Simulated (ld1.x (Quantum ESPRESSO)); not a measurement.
# How the rcutus of the f waves shapes a PAW potential for Tm

Aim: generate and test one potential in full, then change the rcutus of the f waves and see what happens to hardness, ghosts and transferability.

Program: ld1.x (Quantum ESPRESSO) 7.5. Reference atom: PBE, fully relativistic, spherical and spin-unpolarised. All values are calculated.

1 further run of the same task is left out (set aside as unsound or not needed).

## (1) The design

The settings as typed:

```
element                 : thulium (Tm, Z = 69)
type                    : PAW
frozen core             : [Kr] 4d10
valence charge          : 23
reference configuration : 4f13 5s2 5p6 5d0 6s2 6p0
partial waves           : 5s (bound): rcut 1.70, rcutus 2.10 bohr; 6s (bound): rcut 1.70, rcutus 2.10 bohr; 5p (bound): rcut 1.95, rcutus 2.15 bohr; 6p (bound, empty): rcut 1.95, rcutus 2.15 bohr; 5d (bound, empty): rcut 1.85, rcutus 2.25 bohr; 5d channel at 1.8 Ry: rcut 1.85, rcutus 2.25 bohr; 4f (bound): rcut 1.20, rcutus 1.25 bohr; 4f channel at 0.85 Ry: rcut 1.20, rcutus 1.25 bohr
local potential         : all-electron potential smoothed inside 1.95 bohr (lloc = -1)
core correction         : not asked for
augmentation charge     : BG, radius 0.90 bohr
```

The nodes and maxima of the atom's own shells, from an earlier all-electron run, set the scale for the radii.

All-electron outer shells of the reference configuration (PBE, scalar-relativistic, ld1.x):

| shell | level (eV) | outermost node (bohr) | outermost maximum (bohr) |
| --- | --- | --- | --- |
| 4p | -326.31 | 0.26 | 0.49 |
| 4d | -171.61 | 0.24 | 0.50 |
| 5s | -53.37 | 0.59 | 1.10 |
| 5p | -26.90 | 0.63 | 1.26 |
| 6s | -3.87 | 1.49 | 3.33 |
| 4f | -3.09 | – | 0.50 |
| 6p | -1.12 | 1.84 | 4.67 |
| 5d | -0.79 | 0.72 | 2.12 |

## (2) Generation of the first potential

Tm.in

```
 &input
   title='Tm', zed=69., rel=2, dft='PBE', iswitch=3,
   config='[Xe] 4f13 5d0 6s2 6p0', rel_dist='average',
   nld=7, rlderiv=2.45, eminld=-6.0, emaxld=5.0, deld=0.02
 /
 &inputp
   pseudotype=3, lpaw=.true., tm=.true., lloc=-1, rcloc=1.95,
   nlcc=.false.,
   which_augfun='BG', rmatch_augfun=0.90,
   file_pseudopw='Tm.UPF', file_wfcaegen='ae.wfc', file_wfcncgen='nc.wfc', file_beta='beta', file_chi='chi', file_wfcusgen='us.wfc'
 /
8
5S  1  0   2.00   0.00  1.70  2.10  0.0
6S  2  0   2.00   0.00  1.70  2.10  0.0
5P  2  1   6.00   0.00  1.95  2.15  0.0
6P  3  1   0.00   0.00  1.95  2.15  0.0
5D  3  2   0.00   0.00  1.85  2.25  0.0
5D  3  2   0.00   1.80  1.85  2.25  0.0
4F  4  3  13.00   0.00  1.20  1.25  0.0
4F  4  3   0.00   0.85  1.20  1.25  0.0
 &test
   configts(1)='4f13 5s2 5p6 5d0 6s2 6p0'
 /
```

Command:

```sh
$ ld1.x < Tm.in > Tm.out
```

Output in Tm.out (without the banner and most projector matrices):

```text
     Program LD1 v.7.5
 state nlj           4           3   2.5000000000000000       not converged
 state nlj           4           3   3.5000000000000000       not converged
 state nlj           4           3   2.5000000000000000       not converged
 state nlj           4           3   3.5000000000000000       not converged
 state nlj           5           2   1.5000000000000000       not converged
 state nlj           5           2   2.5000000000000000       not converged
 classical turning point too close to mesh           5           2           2
 classical turning point too close to mesh           5           2          -3
 classical turning point too close to mesh           6           1           1
 classical turning point too close to mesh           6           1          -2
 classical turning point too close to mesh           4           3           3
 classical turning point too close to mesh           4           3          -4
 classical turning point too close to mesh           5           2           2
 classical turning point too close to mesh           5           2          -3
     --------------------------- All-electron run ----------------------------

     Tm
     dirac relativistic calculation

     atomic number is 69.00
     dft =PBE   lsd =0 sic =0 latt =0  beta=0.20 tr2=1.0E-14
     Exchange-correlation= PBE
                           (   1   4   3   4   0   0   0)
     mesh =1269 r(mesh) = 101.07810 a.u. xmin = -7.00 dx = 0.01250
     1 Ry =  13.60569312 eV, c = 137.03599908

     n l j   nl                  e(Ry)          e(Ha)          e(eV)
     Spin orbit split results
     1 0 0.5 1S 1( 2.00)     -4352.5425     -2176.2712    -59219.3574
     2 0 0.5 2S 1( 2.00)      -733.8969      -366.9484     -9985.1758
     2 1 0.5 2P 1( 2.00)      -699.4461      -349.7230     -9516.4485
     2 1 1.5 2P 1( 4.00)      -627.3981      -313.6990     -8536.1859
     3 0 0.5 3S 1( 2.00)      -164.9340       -82.4670     -2244.0412
     3 1 0.5 3P 1( 2.00)      -149.7908       -74.8954     -2038.0077
     3 1 1.5 3P 1( 4.00)      -134.5769       -67.2884     -1831.0116
     4 0 0.5 4S 1( 2.00)       -32.4905       -16.2452      -442.0552
     4 1 0.5 4P 1( 2.00)       -26.4030       -13.2015      -359.2310
     4 1 1.5 4P 1( 4.00)       -22.9695       -11.4847      -312.5154
     3 2 1.5 3D 1( 4.00)      -108.7745       -54.3872     -1479.9523
     3 2 2.5 3D 1( 6.00)      -105.4500       -52.7250     -1434.7200
     5 0 0.5 5S 1( 2.00)        -3.9158        -1.9579       -53.2769
     5 1 0.5 5P 1( 2.00)        -2.2773        -1.1386       -30.9836
     5 1 1.5 5P 1( 4.00)        -1.8580        -0.9290       -25.2795
     4 2 1.5 4D 1( 4.00)       -12.9634        -6.4817      -176.3754
     4 2 2.5 4D 1( 6.00)       -12.3388        -6.1694      -167.8779
     4 3 2.5 4F 1( 5.57)        -0.2768        -0.1384        -3.7659
     4 3 3.5 4F 1( 7.43)        -0.1889        -0.0945        -2.5703
     5 2 1.5 5D 1( 0.00)        -0.0668        -0.0334        -0.9094
     5 2 2.5 5D 1( 0.00)        -0.0534        -0.0267        -0.7266
     6 0 0.5 6S 1( 2.00)        -0.2850        -0.1425        -3.8778
     6 1 0.5 6P 1( 0.00)        -0.0951        -0.0476        -1.2942
     6 1 1.5 6P 1( 0.00)        -0.0775        -0.0388        -1.0550
     Averaged results
     1 0     1S 1( 2.00)     -4352.5425     -2176.2712    -59219.3574
     2 0     2S 1( 2.00)      -733.8969      -366.9484     -9985.1758
     2 1     2P 1( 6.00)      -651.4141      -325.7070     -8862.9401
     3 0     3S 1( 2.00)      -164.9340       -82.4670     -2244.0412
     3 1     3P 1( 6.00)      -139.6482       -69.8241     -1900.0103
     4 0     4S 1( 2.00)       -32.4905       -16.2452      -442.0552
     4 1     4P 1( 6.00)       -24.1140       -12.0570      -328.0873
     3 2     3D 1(10.00)      -106.7798       -53.3899     -1452.8129
     5 0     5S 1( 2.00)        -3.9158        -1.9579       -53.2769
     5 1     5P 1( 6.00)        -1.9978        -0.9989       -27.1809
     4 2     4D 1(10.00)       -12.5886        -6.2943      -171.2769
     4 3     4F 1(13.00)        -0.2266        -0.1133        -3.0827
     5 2     5D 1( 0.00)        -0.0588        -0.0294        -0.7997
     6 0     6S 1( 2.00)        -0.2850        -0.1425        -3.8778
     6 1     6P 1( 0.00)        -0.0834        -0.0417        -1.1348

     final scf error:  7.9E-15 reached in  36 iterations

     Etot =  -27164.336930 Ry,  -13582.168465 Ha, -369589.632160 eV

     Ekin =   30085.673249 Ry,   15042.836624 Ha,  409336.437624 eV
     Encl =  -67341.324069 Ry,  -33670.662034 Ha, -916225.389775 eV
     Eh   =   10665.108114 Ry,    5332.554057 Ha,  145106.188120 eV
     Exc  =    -573.794224 Ry,    -286.897112 Ha,   -7806.868130 eV

     normalization and overlap integrals

     [...]
     ------------------------ End of All-electron run ------------------------

     --------------------- Generating PAW atomic setup --------------------

      Generating local potential from pseudized AE potential:
      Matching radius rcloc =   1.9500

      Local pseudo, rcloc= 1.946 Estimated cut-off energy=     6.62 Ry

      Computing core charge for PAW:

       r > 0.64 : true rho core
       r < 0.64 : rho core = a sin(br)/r    a=  80.23  b=   3.96

      Integrated core pseudo-charge :  18.81

     Fully relativistic calculation: |psi|^2

     Wfc 5S LC norm =  0.99968848 SC norm =  0.00031135 missing  0.00000016
     Speed at rcutus      0.509 a.u.,  v/c =  0.003714,  (v/c)^2 = -0.00001379

     Wfc 6S LC norm =  0.99997232 SC norm =  0.00002567 missing  0.00000201
     Speed at rcutus      0.415 a.u.,  v/c =  0.003031,  (v/c)^2 =  0.00000918

     Wfc 5P LC norm =  0.99975821 SC norm =  0.00024160 missing  0.00000019
     Speed at rcutus      0.353 a.u.,  v/c =  0.002578,  (v/c)^2 = -0.00000664

     Wfc 5P LC norm =  0.99979341 SC norm =  0.00020547 missing  0.00000111
     Speed at rcutus      0.232 a.u.,  v/c =  0.001695,  (v/c)^2 = -0.00000287

     Wfc 6P LC norm =  0.99998677 SC norm =  0.00001214 missing  0.00000109
     Speed at rcutus      0.178 a.u.,  v/c =  0.001299,  (v/c)^2 =  0.00000169

     Wfc 6P LC norm =  0.99998856 SC norm =  0.00000929 missing  0.00000215
[... 108 lines left out ...]
     0.00000     0.00000
     0.00000     0.00000     0.00000     0.25996     0.00000     0.06313
     0.00000     0.00000     0.00000     0.00000     0.00000     0.00000
     0.00000     0.00000
     0.00000     0.00000     0.00000     0.00000     0.00000     0.00000
     0.01420     0.00000     0.03759     0.00000     0.00000     0.00000
     0.00000     0.00000
     0.00000     0.00000     0.00000     0.00000     0.00000     0.00000
     0.00000     0.02408     0.00000     0.04599     0.00000     0.00000
     0.00000     0.00000
     0.00000     0.00000     0.00000     0.00000     0.00000     0.00000
     0.03759     0.00000     0.06719     0.00000     0.00000     0.00000
     0.00000     0.00000
     0.00000     0.00000     0.00000     0.00000     0.00000     0.00000
     0.00000     0.04599     0.00000     0.08725     0.00000     0.00000
     0.00000     0.00000
     0.00000     0.00000     0.00000     0.00000     0.00000     0.00000
     0.00000     0.00000     0.00000     0.00000    -4.29250     0.00000
    -2.15672     0.00000
     0.00000     0.00000     0.00000     0.00000     0.00000     0.00000
     0.00000     0.00000     0.00000     0.00000     0.00000    -4.23471
     0.00000    -2.11832
     0.00000     0.00000     0.00000     0.00000     0.00000     0.00000
     0.00000     0.00000     0.00000     0.00000    -2.15672     0.00000
    -1.12435     0.00000
     0.00000     0.00000     0.00000     0.00000     0.00000     0.00000
     0.00000     0.00000     0.00000     0.00000     0.00000    -2.11832
     0.00000    -1.07548

     The PAW descreened D coefficients (US)
   -14.99397   -14.00420     0.00000     0.00000     0.00000     0.00000
     0.00000     0.00000     0.00000     0.00000     0.00000     0.00000
     0.00000     0.00000
   -14.00420    -8.46761     0.00000     0.00000     0.00000     0.00000
     0.00000     0.00000     0.00000     0.00000     0.00000     0.00000
     0.00000     0.00000
     0.00000     0.00000     5.19410     0.00000    -4.62504     0.00000
     0.00000     0.00000     0.00000     0.00000     0.00000     0.00000
     0.00000     0.00000
     0.00000     0.00000     0.00000    -0.72873     0.00000    -2.72073
     0.00000     0.00000     0.00000     0.00000     0.00000     0.00000
     0.00000     0.00000
     0.00000     0.00000    -4.62504     0.00000    -2.96940     0.00000
     0.00000     0.00000     0.00000     0.00000     0.00000     0.00000
     0.00000     0.00000
     0.00000     0.00000     0.00000    -2.72073     0.00000    -1.26748
     0.00000     0.00000     0.00000     0.00000     0.00000     0.00000
     0.00000     0.00000
     0.00000     0.00000     0.00000     0.00000     0.00000     0.00000
     0.40557     0.00000     0.49483     0.00000     0.00000     0.00000
     0.00000     0.00000
     0.00000     0.00000     0.00000     0.00000     0.00000     0.00000
     0.00000     0.14057     0.00000     0.30851     0.00000     0.00000
     0.00000     0.00000
     0.00000     0.00000     0.00000     0.00000     0.00000     0.00000
     0.49483     0.00000     0.50854     0.00000     0.00000     0.00000
     0.00000     0.00000
     0.00000     0.00000     0.00000     0.00000     0.00000     0.00000
     0.00000     0.30851     0.00000     0.50161     0.00000     0.00000
     0.00000     0.00000
     0.00000     0.00000     0.00000     0.00000     0.00000     0.00000
     0.00000     0.00000     0.00000     0.00000    25.23666     0.00000
    14.86890     0.00000
     0.00000     0.00000     0.00000     0.00000     0.00000     0.00000
     0.00000     0.00000     0.00000     0.00000     0.00000    24.48229
     0.00000    14.64037
     0.00000     0.00000     0.00000     0.00000     0.00000     0.00000
     0.00000     0.00000     0.00000     0.00000    14.86890     0.00000
     8.75318     0.00000
     0.00000     0.00000     0.00000     0.00000     0.00000     0.00000
     0.00000     0.00000     0.00000     0.00000     0.00000    14.64037
     0.00000     8.73974

     ------------------- End of pseudopotential generation -------------------

 state nlj           4           3   2.5000000000000000       not converged
 state nlj           4           3   3.5000000000000000       not converged
 state nlj           4           3   2.5000000000000000       not converged
 state nlj           4           3   3.5000000000000000       not converged
 state nlj           5           2   1.5000000000000000       not converged
 state nlj           5           2   2.5000000000000000       not converged
 classical turning point too close to mesh           5           2           2
 classical turning point too close to mesh           5           2          -3
 classical turning point too close to mesh           6           1           1
 classical turning point too close to mesh           6           1          -2
 classical turning point too close to mesh           4           3           3
 classical turning point too close to mesh           4           3          -4
 classical turning point too close to mesh           5           2           2
 classical turning point too close to mesh           5           2          -3
     [... the all-electron block is printed once more ...]


     Computing logarithmic derivative in   2.45264
     Computing logarithmic derivative in   2.45264
     Computing the partial wave expansion
     R is outside the sphere for l=    0 j= 0.50
     R is outside the sphere for l=    0 j= 0.50
     R is outside the sphere for l=    1 j= 0.50
     R is outside the sphere for l=    1 j= 0.50
     R is outside the sphere for l=    1 j= 1.50
     R is outside the sphere for l=    1 j= 1.50
     R is outside the sphere for l=    2 j= 1.50
     R is outside the sphere for l=    2 j= 1.50
     R is outside the sphere for l=    2 j= 2.50
     R is outside the sphere for l=    2 j= 2.50
     R is outside the sphere for l=    3 j= 2.50
     R is outside the sphere for l=    3 j= 2.50
     R is outside the sphere for l=    3 j= 3.50
     R is outside the sphere for l=    3 j= 3.50

     ---------------------- Testing the pseudopotential ----------------------

     Tm
     dirac relativistic calculation

     atomic number is 69.00   valence charge is 23.00
     dft = SLA  PW   PBX  PBC   lsd =0 sic =0 latt =0  beta=0.20 tr2=1.0E-14
     mesh =1269 r(mesh) = 101.07810 xmin = -7.00 dx = 0.01250

     n l  j  nl             e AE (Ry)       e PS (Ry)    De AE-PS (Ry)
     4 3 2.5 4F   1( 5.57)       -0.27679       -0.27678       -0.00000
     4 3 3.5 4F   1( 7.43)       -0.18891       -0.18891       -0.00000
     1 0 0.5 5S   1( 2.00)       -3.91578       -3.91578        0.00000
     2 1 0.5 5P   1( 2.00)       -2.27726       -2.27726        0.00000
     2 1 1.5 5P   1( 4.00)       -1.85801       -1.85801        0.00000
     3 2 1.5 5D   1( 0.00)       -0.06684       -0.06684       -0.00000
     3 2 2.5 5D   1( 0.00)       -0.05340       -0.05341        0.00000
     2 0 0.5 6S   1( 2.00)       -0.28501       -0.28501       -0.00000
     3 1 0.5 6P   1( 0.00)       -0.09513       -0.09512       -0.00000
     3 1 1.5 6P   1( 0.00)       -0.07754       -0.07754        0.00000

     eps = 8.5E-16  iter = 10

     Etot =  -27164.336930 Ry,  -13582.168465 Ha, -369589.632160 eV
     Etotps =  -950.133491 Ry,    -475.066745 Ha,  -12927.224700 eV

     Ekin =     806.037205 Ry,     403.018603 Ha,   10966.694862 eV
     Encl =   -1606.603089 Ry,    -803.301545 Ha,  -21858.948600 eV
     Ehrt =     424.226655 Ry,     212.113327 Ha,    5771.897681 eV
     Ecxc =    -573.794262 Ry,    -286.897131 Ha,   -7806.868644 eV

     ---------------------- End of pseudopotential test ----------------------
```

Wall time 6.2 s (1 thread, shared host). This counts the later configuration tests of the new file too.

## (3) Testing the new file in other configurations

Tm.test.in

```
 &input
   title='Tm', zed=69., rel=2, dft='PBE', iswitch=2,
   config='[Xe] 4f13 5d0 6s2 6p0', rel_dist='average'
 /
 &test
   file_pseudo='Tm.UPF', nconf=8,
   configts(1)='4f13 5s2 5p6 5d0 6s2 6p0',
   configts(2)='4f13 5s2 5p6 5d0 6s1 6p0',
   configts(3)='4f13 5s2 5p6 5d0 6s0 6p0',
   configts(4)='4f12 5s2 5p6 5d0 6s0 6p0',
   configts(5)='4f12 5s2 5p6 5d0 6s2 6p0',
   configts(6)='4f13 5s1 5p6 5d0 6s2 6p0',
   configts(7)='4f12 5s2 5p6 5d1 6s1 6p0',
   configts(8)='4f13 5s2 5p6 5d1 6s1 6p0'
 /
```

Command:

```sh
$ ld1.x < Tm.test.in > Tm.test.out
```

Tm.test.out, the pseudopotential blocks:

```text
     ---------------------- Testing the pseudopotential ----------------------

     Tm
     dirac relativistic calculation

     atomic number is 69.00   valence charge is 23.00
     dft =SLA  PW   PBX  PBC   lsd =0 sic =0 latt =0  beta=0.20 tr2=1.0E-14
     mesh =1269 r(mesh) = 101.07810 xmin = -7.00 dx = 0.01250

     n l  j  nl             e AE (Ry)       e PS (Ry)    De AE-PS (Ry)
     4 3 2.5 4F   1( 5.57)       -0.27679       -0.27678       -0.00000
     4 3 3.5 4F   1( 7.43)       -0.18891       -0.18891       -0.00000
     1 0 0.5 5S   1( 2.00)       -3.91578       -3.91578        0.00000
     2 1 0.5 5P   1( 2.00)       -2.27726       -2.27726        0.00000
     2 1 1.5 5P   1( 4.00)       -1.85801       -1.85801        0.00000
     3 2 1.5 5D   1( 0.00)       -0.06684       -0.06684       -0.00000
     3 2 2.5 5D   1( 0.00)       -0.05340       -0.05341        0.00000
     2 0 0.5 6S   1( 2.00)       -0.28501       -0.28501       -0.00000
     3 1 0.5 6P   1( 0.00)       -0.09513       -0.09512       -0.00000
     3 1 1.5 6P   1( 0.00)       -0.07754       -0.07754        0.00000

     eps = 9.0E-16  iter = 10

     Etot =  -27164.336930 Ry,  -13582.168465 Ha, -369589.632160 eV
     Etotps =  -950.133491 Ry,    -475.066745 Ha,  -12927.224701 eV

     Ekin =     806.037205 Ry,     403.018603 Ha,   10966.694861 eV
     Encl =   -1606.603089 Ry,    -803.301545 Ha,  -21858.948600 eV
     Ehrt =     424.226655 Ry,     212.113327 Ha,    5771.897682 eV
     Ecxc =    -573.794262 Ry,    -286.897131 Ha,   -7806.868644 eV

     ---------------------- End of pseudopotential test ----------------------

     ---------------------- Testing the pseudopotential ----------------------

     Tm
     [...]
     n l  j  nl             e AE (Ry)       e PS (Ry)    De AE-PS (Ry)
     4 3 2.5 4F   1( 5.57)       -0.76505       -0.75243       -0.01262  !
     4 3 3.5 4F   1( 7.43)       -0.67708       -0.66472       -0.01236  !
     1 0 0.5 5S   1( 2.00)       -4.40967       -4.41209        0.00242
     2 1 0.5 5P   1( 2.00)       -2.77074       -2.76702       -0.00372
     2 1 1.5 5P   1( 4.00)       -2.35064       -2.34861       -0.00203
     3 2 1.5 5D   1( 0.00)       -0.49531       -0.49392       -0.00139
     3 2 2.5 5D   1( 0.00)       -0.47451       -0.47329       -0.00122
     2 0 0.5 6S   1( 1.00)       -0.67366       -0.67666        0.00300
     3 1 0.5 6P   1( 0.00)       -0.42766       -0.42843        0.00077
     3 1 1.5 6P   1( 0.00)       -0.39558       -0.39555       -0.00003

     eps = 4.1E-15  iter = 27

     Etot =  -27163.862047 Ry,  -13581.931023 Ha, -369583.171046 eV
     Etotps =  -949.657577 Ry,    -474.828789 Ha,  -12920.749569 eV
     dEtot_ae =       0.474883 Ry
     dEtot_ps =       0.475913 Ry,   Delta E=      -0.001030 Ry

     [...]
     ---------------------- End of pseudopotential test ----------------------

     ---------------------- Testing the pseudopotential ----------------------

     Tm
     [...]
     n l  j  nl             e AE (Ry)       e PS (Ry)    De AE-PS (Ry)
     4 3 2.5 4F   1( 5.57)       -1.33796       -1.30181       -0.03615  !
     4 3 3.5 4F   1( 7.43)       -1.24982       -1.21450       -0.03532  !
     1 0 0.5 5S   1( 2.00)       -4.98953       -5.00396        0.01442  !
     2 1 0.5 5P   1( 2.00)       -3.34814       -3.34224       -0.00590  !
     2 1 1.5 5P   1( 4.00)       -2.92541       -2.92405       -0.00136
     3 2 1.5 5D   1( 0.00)       -1.00311       -1.00241       -0.00070
     3 2 2.5 5D   1( 0.00)       -0.97633       -0.97621       -0.00012
     2 0 0.5 6S   1( 0.00)       -1.10730       -1.12680        0.01949  !
     3 1 0.5 6P   1( 0.00)       -0.79890       -0.80858        0.00968  !
     3 1 1.5 6P   1( 0.00)       -0.74830       -0.75383        0.00553  !

     eps = 1.3E-15  iter = 40

     Etot =  -27162.972586 Ry,  -13581.486293 Ha, -369571.069315 eV
     Etotps =  -948.759227 Ry,    -474.379614 Ha,  -12908.526895 eV
     dEtot_ae =       1.364344 Ry
     dEtot_ps =       1.374263 Ry,   Delta E=      -0.009920 Ry

     [...]
     ---------------------- End of pseudopotential test ----------------------
```

5 tests gave no usable energy difference (4f12 5s2 5p6 5d0 6s0 6p0; 4f12 5s2 5p6 5d0 6s2 6p0; 4f13 5s1 5p6 5d0 6s2 6p0; 4f12 5s2 5p6 5d1 6s1 6p0; others); the test run stopped with "negative rho".

Excitation and ionisation energies from 4f13 5s2 5p6 5d0 6s2 6p0, with the error of the potential. The frozen-core shift comes from a second all-electron run, not shown, with the core orbitals held at their reference shape; it is that run's ΔE less the relaxed one.

| valence configuration | charge | ΔE all-electron (eV) | error AE − PS (meV) | frozen-core shift (meV) |
| --- | --- | --- | --- | --- |
| 4f13 5s2 5p6 5d0 6s1 6p0 | +1 | 6.461 | -14 | 0.0 |
| 4f13 5s2 5p6 5d0 6s0 6p0 | +2 | 18.563 | -135 | +0.6 |

[end of part 1 of 3]
